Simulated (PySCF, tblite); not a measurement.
# C6H9BrOSi: geometry, infrared bands and NMR shifts

Wanted: the infrared bands and NMR shifts of C6H9BrOSi (`O=C1[C@H](/C=C/Br)C[C@@H]1[SiH3]`), by calculation.

Computed with tblite 0.8.0 and PySCF 2.14.0, with density-fitted response routines of our own, on a single molecule in the gas phase. Atoms are numbered from 0 throughout.

## (1) The starting structure

18 atoms, charge 0, multiplicity 1; geometry from: force field or distance geometry start.

Bonds of the start (Å): O0–C1 1.21, C1–C2 1.55, C2–C3 1.50, C3–C4 1.35, C4–Br5 1.86, C2–C6 1.55, C6–C7 1.55, C7–Si8 1.89, C7–C1 1.55, C2–H9 1.10, C3–H10 1.08, C4–H11 1.08, C6–H12 1.11, C6–H13 1.09, C7–H14 1.09, Si8–H15 1.49, Si8–H16 1.48, Si8–H17 1.48.

## (2) Relaxing the molecule with GFN2-xTB

The job: settings as JSON, then the geometry in Å.

```
{"job": {"kind": "relax", "xc": "GFN2-xTB", "basis": "xTB"}, "charge": 0, "multiplicity": 1}
O      0.701600    -0.678100    -2.339100
C      0.531400    -0.654600    -1.144600
C     -0.668300    -0.920300    -0.200600
C     -1.862600    -0.090300    -0.563800
C     -2.951600    -0.139300     0.227700
Br    -4.498700     0.832500    -0.121900
C      0.209400    -0.363300     0.947700
C      1.478700    -0.394700     0.056100
Si     2.434400     1.231700    -0.098500
H     -0.906700    -1.988300    -0.117600
H     -1.838400     0.512000    -1.456000
H     -3.023300    -0.747100     1.118300
H      0.259700    -1.032300     1.829900
H     -0.082800     0.622600     1.319900
H      2.128100    -1.242800     0.252800
H      1.506800     2.356100    -0.409800
H      3.501500     1.156600    -1.119900
H      3.072000     1.545900     1.201000
```

Started as:

```sh
OMP_NUM_THREADS=1 python probes_run.py task.json out
```

One launch serves the whole session: the jobs run in the order shown.

The program printed:

```text
step      E/eV     max force
  0    -741.68502    1.858
  1    -741.79996    1.379
  2    -741.84555    0.560
  3    -741.86179    0.367
  4    -741.86816    0.389
  5    -741.87156    0.140
  6    -741.87433    0.205
  7    -741.87716    0.195
  8    -741.87928    0.107
  9    -741.88078    0.115
 10    -741.88188    0.121
 11    -741.88289    0.119
 12    -741.88375    0.077
 13    -741.88433    0.052
 14    -741.88464    0.041
 15    -741.88484    0.042
 16    -741.88503    0.041
 17    -741.88522    0.032
 18    -741.88538    0.036
 19    -741.88555    0.038
 20    -741.88574    0.036
 21    -741.88593    0.029
 22    -741.88608    0.024
 23    -741.88621    0.025
 24    -741.88635    0.032
 25    -741.88656    0.037
 26    -741.88686    0.058
 27    -741.88722    0.061
 28    -741.88753    0.042
 29    -741.88779    0.049
 30    -741.88803    0.049
 31    -741.88828    0.045
 32    -741.88854    0.043
 33    -741.88881    0.036
 34    -741.88910    0.042
 35    -741.88947    0.048
 36    -741.88990    0.051
 37    -741.89029    0.048
 38    -741.89056    0.038
 39    -741.89074    0.032
 40    -741.89092    0.036
 41    -741.89116    0.052
 42    -741.89155    0.064
 43    -741.89219    0.072
 44    -741.89307    0.085
 45    -741.89403    0.084
 46    -741.89494    0.075
 47    -741.89573    0.068
 48    -741.89654    0.079
 49    -741.89751    0.082
 50    -741.89854    0.062
 51    -741.89956    0.073
 52    -741.90060    0.081
 53    -741.90157    0.071
 54    -741.90233    0.055
 55    -741.90272    0.059
 56    -741.90307    0.075
 57    -741.90340    0.059
 58    -741.90397    0.047
 59    -741.90446    0.056
 60    -741.90535    0.090
 61    -741.90616    0.084
 62    -741.90691    0.057
 63    -741.90746    0.053
 64    -741.90798    0.056
 65    -741.90853    0.075
 66    -741.90913    0.067
 67    -741.90969    0.050
 68    -741.91010    0.055
 69    -741.91029    0.054
 70    -741.91051    0.045
 71    -741.91078    0.035
 72    -741.91100    0.032
 73    -741.91117    0.031
 74    -741.91129    0.024
 75    -741.91136    0.022
 76    -741.91143    0.021
 77    -741.91149    0.021
 78    -741.91155    0.021
 79    -741.91160    0.018
 80    -741.91164    0.014
 81    -741.91166    0.014
 82    -741.91168    0.010
 83    -741.91169    0.012
 84    -741.91171    0.015
 85    -741.91174    0.026
 86    -741.91177    0.027
 87    -741.91181    0.021
 88    -741.91186    0.016
 89    -741.91192    0.019
 90    -741.91199    0.038
 91    -741.91206    0.040
 92    -741.91214    0.035
 93    -741.91223    0.021
 94    -741.91233    0.024
 95    -741.91245    0.051
 96    -741.91262    0.055
 97    -741.91286    0.061
 98    -741.91330    0.052
 99    -741.91411    0.095
100    -741.91565    0.190
101    -741.91782    0.205
102    -741.91602    0.368
103    -741.92245    0.101
104    -741.92450    0.098
105    -741.92190    0.453
106    -741.92856    0.117
107    -741.93048    0.116
108    -741.92851    0.503
109    -741.93654    0.109
110    -741.93844    0.116
111    -741.94160    0.223
112    -741.94300    0.162
113    -741.94566    0.108
114    -741.95017    0.146
115    -741.95228    0.353
116    -741.95693    0.247
117    -741.95994    0.129
118    -741.96273    0.255
119    -741.96557    0.230
120    -741.96940    0.219
121    -741.97279    0.213
122    -741.97568    0.105
123    -741.97287    0.455
124    -741.97885    0.147
125    -741.98039    0.089
126    -741.98026    0.315
127    -741.98383    0.077
128    -741.98479    0.070
129    -741.98369    0.317
130    -741.98706    0.125
131    -741.98799    0.068
132    -741.99018    0.176
133    -741.99169    0.076
134    -741.99248    0.082
135    -741.99318    0.094
136    -741.99352    0.084
137    -741.99400    0.032
138    -741.99421    0.032
139    -741.99433    0.033
140    -741.99442    0.028
141    -741.99455    0.035
142    -741.99469    0.036
143    -741.99484    0.035
144    -741.99498    0.040
145    -741.99514    0.042
146    -741.99528    0.040
147    -741.99542    0.033
148    -741.99552    0.026
149    -741.99560    0.023
150    -741.99565    0.018
151    -741.99568    0.012
152    -741.99569    0.010
153    -741.99571    0.007
```

Relaxation path: (not every step is listed)

```csv
step,energy from step 0 (eV),largest force (eV/Å)
0,0.0000,1.8577
1,-0.1149,1.3790
2,-0.1605,0.5599
3,-0.1768,0.3666
4,-0.1831,0.3894
5,-0.1865,0.1401
6,-0.1893,0.2046
7,-0.1921,0.1949
8,-0.1943,0.1072
22,-0.2011,0.0241
36,-0.2049,0.0513
50,-0.2135,0.0617
64,-0.2230,0.0556
78,-0.2265,0.0208
92,-0.2271,0.0352
106,-0.2435,0.1168
120,-0.2844,0.2195
134,-0.3075,0.0817
148,-0.3105,0.0261
149,-0.3106,0.0227
150,-0.3106,0.0180
151,-0.3107,0.0121
152,-0.3107,0.0101
153,-0.3107,0.0071
```

Close pairs (by a distance rule), those that changed most:

```csv
bond,before (Å),after (Å),change (Å)
C1–C7,1.551,1.490,-0.062
C4–Br5,1.860,1.891,+0.031
Si8–H15,1.491,1.463,-0.028
C3–C4,1.347,1.323,-0.024
C7–Si8,1.893,1.916,+0.023
Si8–H16,1.479,1.457,-0.022
C6–H12,1.108,1.088,-0.020
Si8–H17,1.481,1.464,-0.018
```

The end geometry stands in the next job.

## (3) Vibrational analysis with GFN2-xTB

The job: settings as JSON, then the geometry in Å.

```
{"job": {"kind": "ir", "xc": "GFN2-xTB", "basis": "xTB"}, "charge": 0, "multiplicity": 1}
O      0.370725    -1.114251    -2.083963
C      0.426098    -0.872973    -0.913612
C     -0.635527    -0.885469     0.200725
C     -1.676374     0.158432     0.027211
C     -2.906072    -0.099975    -0.385850
Br    -4.188246     1.262903    -0.659895
C      0.499601    -0.569889     1.196296
C      1.498495    -0.448186     0.028980
Si     2.122694     1.320227    -0.362840
H     -1.091350    -1.871345     0.311733
H     -1.367622     1.177329     0.216352
H     -3.280114    -1.086796    -0.604725
H      0.712456    -1.389980     1.879152
H      0.349722     0.339016     1.776283
H      2.354492    -1.121684     0.059470
H      0.971685     2.201555    -0.557352
H      2.951030     1.257492    -1.560119
H      2.879547     1.749912     0.813833
```

The program printed:

```text
mode    cm-1     km/mol
  1      28.9      0.09
  2      46.2      2.57
  3      79.4      0.34
  4     104.7      3.24
  5     127.3      4.66
  6     148.5      0.90
  7     225.8      1.76
  8     260.1      0.42
  9     296.4      0.93
 10     378.8      1.75
 11     481.0     22.04
 12     520.7     39.10
 13     546.1     17.02
 14     574.6     21.64
 15     667.6     10.49
 16     691.4     13.53
 17     712.0     13.14
 18     746.4      4.58
 19     752.8    230.21
 20     776.0    273.96
 21     786.2    279.91
 22     894.4      1.90
 23     929.2     17.93
 24     979.9     30.75
 25     995.7    111.70
 26    1029.0     13.95
 27    1060.8    207.26
 28    1076.1      7.60
 29    1091.2     66.79
 30    1133.4     26.13
 31    1145.1     13.55
 32    1197.6     10.39
 33    1205.3      4.75
 34    1238.1      7.81
 35    1258.6     40.41
 36    1296.3      2.38
 37    1481.8      1.10
 38    1656.4     14.23
 39    1837.7    465.64
 40    2275.1    328.63
 41    2283.6    201.34
 42    2331.3    274.68
 43    2963.7      9.45
 44    2972.3     29.08
 45    3003.6     28.80
 46    3016.7     28.30
 47    3074.2     15.66
 48    3093.9     20.08
```

Which atoms move in the most intense modes:

```csv
cm⁻¹,km/mol,atoms
753,230.2,"H16 48 %, H17 41 %"
776,274.0,"H15 49 %, H16 35 %"
786,279.9,"H15 47 %, H17 41 %"
1061,207.3,"C1 28 %, C2 20 %, C7 13 %, H13 13 %"
1838,465.6,"C1 64 %, O0 35 %"
2275,328.6,H17 92 %
2284,201.3,H15 93 %
2331,274.7,H16 96 %
```

## (4) NMR shieldings: PBE0/pcSseg-1

The job, as its differences from that of step 3:

```diff
@@ -1,2 +1,2 @@
-{"job": {"kind": "ir", "xc": "GFN2-xTB", "basis": "xTB"}, "charge": 0, "multiplicity": 1}
+{"job": {"kind": "nmr", "xc": "PBE0", "basis": "pcSseg-1"}, "charge": 0, "multiplicity": 1}
 O      0.370725    -1.114251    -2.083963
```

Method: GIAO PBE0/pcSseg-1 NMR shielding, non-relativistic, gas phase.

The program printed:

```text
coarse grid: 72256 points
cycle   1  E = -3171.6377854799  dE =  1.054e-01  |g| = 1.023e+00  |ddm| = 4.120e+00
cycle   2  E = -3171.2759669898  dE =  3.618e-01  |g| = 1.609e+00  |ddm| = 2.377e+00
cycle   3  E = -3171.7385656803  dE = -4.626e-01  |g| = 3.924e-01  |ddm| = 1.990e+00
cycle   4  E = -3171.7643684940  dE = -2.580e-02  |g| = 1.134e-01  |ddm| = 3.591e-01
cycle   5  E = -3171.7669104296  dE = -2.542e-03  |g| = 4.370e-02  |ddm| = 1.457e-01
cycle   6  E = -3171.7673563636  dE = -4.459e-04  |g| = 1.415e-02  |ddm| = 4.555e-02
cycle   7  E = -3171.7674031361  dE = -4.677e-05  |g| = 2.700e-03  |ddm| = 1.359e-02
cycle   8  E = -3171.7674048874  dE = -1.751e-06  |g| = 7.334e-04  |ddm| = 3.605e-03
final grid: 151808 points
cycle   9  E = -3171.7674401008  dE =  1.816e-08  |g| = 1.190e-03  |ddm| = 4.183e-03
cycle  10  E = -3171.7674394002  dE =  7.006e-07  |g| = 2.232e-03  |ddm| = 2.884e-03
cycle  11  E = -3171.7674403977  dE = -9.975e-07  |g| = 2.589e-04  |ddm| = 1.881e-03
cycle  12  E = -3171.7674404134  dE = -1.566e-08  |g| = 3.508e-05  |ddm| = 2.773e-04
cycle  13  E = -3171.7674404136  dE = -1.992e-10  |g| = 7.134e-06  |ddm| = 3.967e-05
converged SCF energy = -3171.7674404136

GIAO shielding tensors (ppm)
atom      isotropic    diamagn.    paramagn.     s11        s22        s33       span
  0 O     -304.581     400.374    -704.955   -801.239   -407.251    294.747   1095.986
  1 C      -24.749     250.634    -275.383   -116.765    -51.242     93.759    210.524
  2 C      121.773     255.245    -133.471     92.884    124.595    147.841     54.958
  3 C       42.250     252.717    -210.467    -67.063     68.537    125.276    192.339
  4 C       56.361     249.571    -193.209    -37.330     80.470    125.944    163.274
  5 Br    2084.459    3121.451   -1036.992   1553.264   1822.291   2877.822   1324.558
  6 C      164.225     250.079     -85.854    141.571    173.846    177.258     35.687
  7 C      142.191     262.346    -120.155    107.891    143.247    175.435     67.543
  8 Si     419.359     879.218    -459.860    389.058    411.981    457.037     67.979
  9 H       27.997      33.124      -5.127     24.449     28.510     31.030      6.581
 10 H       25.504      30.576      -5.073     21.543     22.106     32.861     11.318
 11 H       25.537      29.629      -4.091     20.649     26.065     29.897      9.248
 12 H       29.149      30.885      -1.736     25.552     26.842     35.054      9.502
 13 H       30.128      31.501      -1.373     27.994     28.824     33.565      5.571
 14 H       28.517      31.274      -2.757     24.659     27.382     33.509      8.850
 15 H       27.827      28.678      -0.851     23.765     28.047     31.669      7.905
 16 H       27.647      28.305      -0.658     23.922     25.474     33.546      9.624
 17 H       27.742      28.293      -0.551     24.564     25.618     33.045      8.481
```

Run time: 2 min. Hardware: 1 thread of Arm Neoverse N1, shared host; peak memory 1 GiB.

The references, computed at this level on geometries of the same kind, shield at (ppm): 1H TMS 31.72, 13C TMS 186.9, 29Si TMS 349.2, 17O H2O 336.1, 79Br HBr 2622. Their shielding less the atom's gives the shift. The references are single molecules in the gas phase, so shifts against H2O, NH3, PH3, H3PO4 or CFCl3 are not on the usual liquid scales and can be off by tens of ppm. Atoms listed in one row are averaged.

```csv
atoms,environment,σ (ppm),δ (ppm),δ scaled to CDCl3
C1,ketone carbonyl carbon,-24.7,211.7,204.7
C3,alkene CH,42.2,144.7,139.3
C4,alkene CH,56.4,130.6,110.7
C2,sp3 CH α to a carbonyl,121.8,65.2,61.7
C7,"sp3 CH bonded to Si, α to a carbonyl",142.2,44.7,41.7
C6,sp3 CH2 in a ring,164.2,22.7,20.2
H10,hydrogen on an alkene CH,25.50,6.21,5.96
H11,hydrogen on an alkene CH,25.54,6.18,5.93
"H15, H16, H17",hydrogen on a silicon bonded to C,27.74,3.98,–
H9,hydrogen on an sp3 CH α to a carbonyl,28.00,3.72,3.61
H14,"hydrogen on an sp3 CH bonded to Si, α to a carbonyl",28.52,3.20,3.12
H12,hydrogen on an sp3 CH2 in a ring,29.15,2.57,2.53
H13,hydrogen on an sp3 CH2 in a ring,30.13,1.59,1.60
O0,ketone oxygen,-304.6,640.7,–
Br5,bromine bonded to C,2084,538,–
Si8,"silicon bonded to C, 3 H",419.4,-70.2,–
```

The scaled column applies a straight-line fit of computed shieldings to shifts measured in CDCl3, with any fitted terms for Cl, Br or S neighbours (root-mean-square error 0.16 ppm for H, 1.9 ppm for C).

Charges from the same density, by scheme (e):

```csv
atoms,Mulliken,IAO,Hirshfeld,ESP fit
O0,-0.33,-0.39,-0.23,-0.47
C1,0.34,0.40,0.16,0.51
C2,-0.36,-0.18,-0.03,-0.06
C3,0.00,-0.14,-0.05,0.05
C4,-0.11,-0.22,-0.05,-0.44
Br5,-0.10,0.01,-0.03,-0.02
C6,-0.07,-0.26,-0.07,-0.28
C7,-0.56,-0.45,-0.12,-0.22
Si8,0.53,0.62,0.33,0.37
```

Mayer bond orders: O0–C1 2.06, C1–C2 0.90, C2–C3 0.98, C3–C4 1.80, C4–Br5 1.05, C2–C6 1.01, C6–C7 1.00, C7–Si8 0.82, C7–C1 0.97.

Ring of atoms C1, C2, C6, C7: NICS(0) 6.3, NICS(1) -0.9, NICS(1)zz 0.3 ppm (means of both faces).

Orbitals, density, ELF and potential are computed afterwards from the orbital file.

Frontier orbitals at PBE0/pcSseg-1, with the share of their density that lies nearest to each atom:

```csv
orbital,energy (eV),lies on
HOMO,-6.86,"Br5 22 %; O0 21 %; C3, C4 about 13 % each"
LUMO,-1.12,"C1 30 %; O0 20 %; C3, C4 about 8 % each"
```

ELF in a plane through or near 7 of the atoms.

Ten even steps from ' ' (0.00) to '@' (1.00):
```
                                                        
                                                        
                    ..::..            ::====--..        
                  ..%%@@@@::        ::++####**--..      
                ..++@@@@@@**        ::**%%%%####==::    
            ..::::**@@@@@@**        ..++##::--**%%++..  
            ::--  ..@@@@@@::  ==++..  --**==++**%%##::  
          ..--::++**..**==    **##++====##**==%%%%**..  
          ..--::::**..==..    ==**==%%--::**==++**==    
            ::::::==@@##--  ..++==::%%----++........    
              ..--##==--==..==**@@**==++%%@@++          
                ==##::::**--++**==++  ::%%@@##          
              ==%%@@##**++--++--%%##    --##==          
              ++@@@@++::....::%%@@@@**                  
              ..****..        %%@@@@##                  
                              ..**##..                  
                                                        
                                                        
                                                        
                                                        
```
The map spans 13.2 Å across and 9.4 Å up, centred on the molecule. Atoms in the plane (x, y in Å): C2 (0.7, -0.8), C4 (2.9, 0.4), Br5 (4.0, 1.9), C7 (-1.4, -0.6), Si8 (-2.3, 1.1), H9 (1.3, -1.7), H15 (-1.3, 2.1).

On the surface of density 0.002 e/bohr³ the electrostatic potential runs from -1.56 V near O0 to 1.23 V near H13.

## (5) Summary of results

```
                                                              quantity                                         value
                             strongest single infrared mode (GFN2-xTB)                         1838 cm⁻¹, 466 km/mol
                                          zero-point energy (GFN2-xTB)                                 79.3 kcal/mol
                                13C shifts against TMS (PBE0/pcSseg-1)     211.7, 144.7, 130.6, 65.2, 44.7, 22.7 ppm
1H shifts against TMS (PBE0/pcSseg-1, means over atoms taken as alike)  6.21, 6.18, 3.98, 3.72, 3.20, 2.57, 1.59 ppm
                                17O shifts against H2O (PBE0/pcSseg-1)                                     640.7 ppm
                               79Br shifts against HBr (PBE0/pcSseg-1)                                       538 ppm
                               29Si shifts against TMS (PBE0/pcSseg-1)                                     -70.2 ppm
                                 surface potential, least and greatest                            -1.56 V and 1.23 V
```

In words: Relaxing lowered the energy by 0.311 eV in 153 steps; the close pair that moved most is C1–C7, from 1.551 to 1.490 Å. No mode is imaginary among the 48: a minimum at this level. The strongest single mode, at 1838 cm⁻¹, moves mainly C1 and O0. GFN2-xTB is a fitted tight-binding method: band positions and strengths are rough. Its intensities can rank the bands wrongly. C4 stands next to heavy halogen, whose spin-orbit shielding this run leaves out, so the computed shift lies too far downfield, most of all for carbon beside Br or I. The most deshielded carbon is C1 (ketone carbonyl carbon), at 211.7 ppm: low-lying n→π* states of the double bond to the heteroatom give a large paramagnetic term (-275 ppm). At PBE0/pcSseg-1: Shielding is most anisotropic at Br5 (span 1325 ppm, paramagnetic term -1037 ppm). By nearest atom (PBE0/pcSseg-1), the HOMO sits on Br5 22 %; O0 21 % and the LUMO on C1 30 %; O0 20 %. Spin-orbit coupling is left out, which matters for shieldings and couplings at and beside the heavy atoms.
